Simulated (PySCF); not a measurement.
# C3H9O4P (trimethyl phosphate): the cost of one run

Computed with PySCF 2.14.0, with density-fitted response routines of our own, on a single molecule in the gas phase. Atoms are numbered from 0 throughout.

**1. The starting structure**

17 atoms, charge 0, multiplicity 1; geometry from: GFN2-xTB. The atoms were then displaced at random by about 0.01 Å, so the start is not that level's minimum.

Bonds of the start (Å): C0–O1 1.45, O1–P2 1.60, P2–O3 1.47, P2–O4 1.58, O4–C5 1.41, P2–O6 1.60, O6–C7 1.42, C0–H8 1.09, C0–H9 1.10, C0–H10 1.06, C5–H11 1.09, C5–H12 1.12, C5–H13 1.10, C7–H14 1.10, C7–H15 1.08, C7–H16 1.10.

**2. Geometry optimisation at PBE0-D3(BJ)/def2-SVP**

Job settings and geometry (Å):

```
{"job": {"xc": "PBE0", "basis": "def2-SVP", "d3": "d3bj", "grid": 1, "shake": 0.01, "kind": "geom"}, "charge": 0, "multiplicity": 1}
C      2.339480    -1.148360     0.061090
O      1.003070    -1.042150    -0.481720
P     -0.018610     0.001620     0.177100
O      0.094240     0.102750     1.643560
O     -1.408240    -0.442500    -0.432140
C     -2.132880    -1.445380     0.253830
O      0.325850     1.348220    -0.608320
C     -0.184520     2.565920    -0.083530
H      2.962600    -0.370140    -0.387690
H      2.292880    -0.964170     1.146220
H      2.680500    -2.126070    -0.157580
H     -1.799540    -2.434020    -0.077500
H     -3.210350    -1.292700     0.007600
H     -1.988340    -1.366660     1.340330
H     -0.205860     2.511610     1.012590
H      0.448610     3.377740    -0.418930
H     -1.215380     2.736120    -0.438500
```

Run with:

```bash
$ OMP_NUM_THREADS=1 python probes_run.py task.json out
```

One launch serves the whole session: the jobs run in the order shown.

**Question.** How long does this first job take on 1 thread of Arm Neoverse V2, shared host, and how much memory does it need?

About 78 s, with a peak of 0.65 GiB.
